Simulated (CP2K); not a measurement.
**C6H6O (vinylfuran) at PM3**

Aim: the vertical ionisation energy of C6H6O (vinylfuran) at PM3, from 2 runs. 

Program for the calculation: CP2K 2026.2.

2 further runs of the same task are left out: 1 that didn't finish, 1 set aside as unsound or not needed.

**1. The structure to begin with**

C6H6O: 13 atoms, total charge 0, spin state singlet. SMILES: `C=Cc1ccco1`. Geometry: relaxed at PBE0-D4/def2-TZVP. This is one conformer, not always the lowest.

Bond lengths: C1–C2 1.332 Å, C2–C3 1.437 Å, C3–C4 1.364 Å, C4–C5 1.422 Å, C5–C6 1.354 Å, C3–O7 1.358 Å, C6–O7 1.349 Å, C1–H8 1.083 Å, C1–H9 1.082 Å, C2–H10 1.086 Å, C4–H11 1.078 Å, C5–H12 1.078 Å, C6–H13 1.077 Å. Some angles: C1–C2–C3 125.7°, C2–C3–C4 131.7°, C2–C3–O7 118.9°, C4–C3–O7 109.4°, C3–C4–C5 106.6°, C4–C5–C6 105.8°, C5–C6–O7 110.7°, C3–O7–C6 107.4°, C1–C2–H10 120.0°, C3–C2–H10 114.3°.

**2. The energy at PM3**

The input, molecule.xyz:

```xyz
13

C      1.598400     0.733400     1.772100
C      1.254100    -0.233100     0.921900
C      0.143000    -0.191300     0.011000
C     -0.316800    -1.095400    -0.901000
C     -1.454700    -0.508100    -1.518200
C     -1.603500     0.706800    -0.938200
O     -0.645400     0.913600    -0.011500
H      1.036900     1.657700     1.835900
H      2.453300     0.619900     2.426000
H      1.834100    -1.149900     0.878500
H      0.113200    -2.064000    -1.101100
H     -2.078900    -0.930600    -2.289000
H     -2.313300     1.506300    -1.071600
```

The input, gas.inp:

```
&FORCE_EVAL
  METHOD QUICKSTEP
  &DFT
    CHARGE 0
    MULTIPLICITY 1
    &QS
      METHOD PM3
      EPS_DEFAULT 1.0E-10
      &SE
        &COULOMB
          CUTOFF [angstrom] 50
          RC_RANGE [angstrom] 0
        &END
        &EXCHANGE
          CUTOFF [angstrom] 50
          RC_RANGE [angstrom] 0
        &END
      &END
    &END
    &POISSON
      PERIODIC NONE
      POISSON_SOLVER ANALYTIC
    &END
    &SCF
      SCF_GUESS ATOMIC
      EPS_SCF 1.0E-06
      MAX_SCF 40
      &OT ON
        MINIMIZER DIIS
        PRECONDITIONER FULL_SINGLE_INVERSE
      &END
      &OUTER_SCF
        EPS_SCF 1.0E-06
        MAX_SCF 8
      &END
    &END
    &PRINT
      &MOMENTS
        PERIODIC F
        REFERENCE COM
        MAX_MOMENT 1
      &END
      &MO_CUBES
        NLUMO 3
        NHOMO -1
        WRITE_CUBE F
      &END
      &HIRSHFELD OFF
      &END
    &END
  &END
  &SUBSYS
    &CELL
      ABC [angstrom] 14.8 13.7 14.7
      PERIODIC NONE
    &END
    &TOPOLOGY
      COORD_FILE_NAME molecule.xyz
      COORD_FILE_FORMAT XYZ
      &CENTER_COORDINATES
      &END
    &END
  &END
&END

&GLOBAL
  PROJECT gas
  RUN_TYPE ENERGY
  PRINT_LEVEL MEDIUM
&END
```

Started as:

```bash
$ OMP_NUM_THREADS=1 cp2k.psmp gas.inp > gas.out
```

Log:

```text
CP2K| version string:                                       CP2K version 2026.2
[...]
 GLOBAL| Method name                                                        CP2K
[...]
 GLOBAL| Run type                                                         ENERGY
[...]
                             - Atoms:                                         13
[...]
                             - Spherical basis functions:                     34
[...]
 Number of electrons:                                                         36
[...]
     1 OT DIIS     0.80E-01    0.0     0.27699997       -31.8746042374 -3.19E+01
[...]
    13 OT DIIS     0.80E-01    0.0     0.00000096       -40.2442779405 -3.21E-10
  *** SCF run converged in    13 steps ***
  Core-core repulsion energy [eV]:                           3272.69438066651037
  Core Hamiltonian energy [eV]:                             -1690.07205522433674
  Two-electron integral energy [eV]:                        -5355.44964102156337
  Electronic energy [eV]:                                   -4367.79687573511819
  Total energy [eV]:                                        -1095.10249506860782
  Atomic reference energy [eV]:                              1095.76344237822923
  Heat of formation [kcal/mol]:                                15.24180825549501
[...]
 SE_DIPOLE| Moment [Debye]          0.01020087       0.02032232       0.01997959
 SE_DIPOLE| Derivative [a.u.]       0.00000000       0.00000000       0.00000000
 *** WARNING in qs_scf_post_se.F:140 :: Printing of MO cube files not ***
 *** implemented for Semi-Empirical method.                           ***
 ENERGY| Total FORCE_EVAL ( QS ) energy [hartree]            -40.244277940489766
[...]
```

Wall time 0.71 s (1 thread of Arm Neoverse V1, shared host).

**3. The doublet cation at the same level**

molecule.xyz is that of step 2.

The input, job.inp:

```
&FORCE_EVAL
  METHOD Quickstep
  &DFT
    CHARGE 1
    MULTIPLICITY 2
    UNRESTRICTED_KOHN_SHAM T
    &QS
      METHOD PM3
      EPS_DEFAULT 1.0E-10
      &SE
        &COULOMB
          CUTOFF [angstrom] 50
          RC_RANGE [angstrom] 0
        &END COULOMB
        &EXCHANGE
          CUTOFF [angstrom] 50
          RC_RANGE [angstrom] 0
        &END EXCHANGE
      &END SE
    &END QS
    &POISSON
      PERIODIC NONE
      POISSON_SOLVER ANALYTIC
    &END POISSON
    &SCF
      SCF_GUESS ATOMIC
      EPS_SCF 1.0E-06
      MAX_SCF 40
      &OT ON
        MINIMIZER DIIS
        PRECONDITIONER FULL_SINGLE_INVERSE
      &END OT
      &OUTER_SCF
        EPS_SCF 1.0E-06
        MAX_SCF 8
      &END OUTER_SCF
    &END SCF
    &PRINT
      &MOMENTS
        PERIODIC F
        REFERENCE COM
        MAX_MOMENT 1
      &END MOMENTS
      &MO_CUBES
        NLUMO 3
        NHOMO -1
        WRITE_CUBE F
      &END MO_CUBES
      &HIRSHFELD OFF
      &END HIRSHFELD
    &END PRINT
  &END DFT
  &SUBSYS
    &CELL
      ABC [angstrom] 14.8 13.7 14.7
      PERIODIC NONE
    &END CELL
    &TOPOLOGY
      COORD_FILE_NAME molecule.xyz
      COORD_FILE_FORMAT XYZ
      &CENTER_COORDINATES
      &END CENTER_COORDINATES
    &END TOPOLOGY
  &END SUBSYS
&END FORCE_EVAL
&GLOBAL
  PROJECT job
  RUN_TYPE ENERGY
  PRINT_LEVEL MEDIUM
&END GLOBAL
```

Started as:

```bash
$ OMP_NUM_THREADS=1 cp2k.psmp job.inp > job.out
```

Log:

```text
CP2K| version string:                                       CP2K version 2026.2
[...]
 GLOBAL| Method name                                                        CP2K
[...]
 GLOBAL| Run type                                                         ENERGY
[...]
                             - Atoms:                                         13
[...]
                             - Spherical basis functions:                     34
[...]
 Number of electrons:                                                         18
[...]
     1 OT DIIS     0.80E-01    0.0     0.14847073       -31.4583570435 -3.15E+01
[...]
    31 OT DIIS     0.80E-01    0.0     0.00000093       -39.9291226423 -5.47E-10
  *** SCF run converged in    31 steps ***
  Core-core repulsion energy [eV]:                           3272.69438066651037
  Core Hamiltonian energy [eV]:                             -1659.17188341926931
  Two-electron integral energy [eV]:                        -5400.09836104578244
  Electronic energy [eV]:                                   -4359.22106394216098
  Total energy [eV]:                                        -1086.52668327565038
  Atomic reference energy [eV]:                              1095.76344237822923
  Heat of formation [kcal/mol]:                               213.00474197307676
[...]
 SE_DIPOLE| Moment [Debye]         -0.23595561       0.27148251      -0.04103717
 SE_DIPOLE| Derivative [a.u.]       0.00000000       0.00000000       0.00000000
 *** WARNING in qs_scf_post_se.F:140 :: Printing of MO cube files not ***
 *** implemented for Semi-Empirical method.                           ***
 ENERGY| Total FORCE_EVAL ( QS ) energy [hartree]            -39.929122642318802
[...]
```

It took 1.5 s on 1 thread of Arm Neoverse V1, shared host.

**4. Outcome**

Level: PM3.

| quantity | value |
| --- | --- |
| singlet C6H6O: total energy | -40.24428 Eh |
| singlet C6H6O: dipole moment | 0.03 D |
| singlet C6H6O: heat of formation | 15.2 kcal/mol |
| doublet cation: total energy | -39.92912 Eh |
| doublet cation: heat of formation | 213.0 kcal/mol |
| vertical ionisation energy (to the doublet cation) | 8.576 eV |

In words: The vertical ionisation energy comes to 8.58 eV (827 kJ/mol).
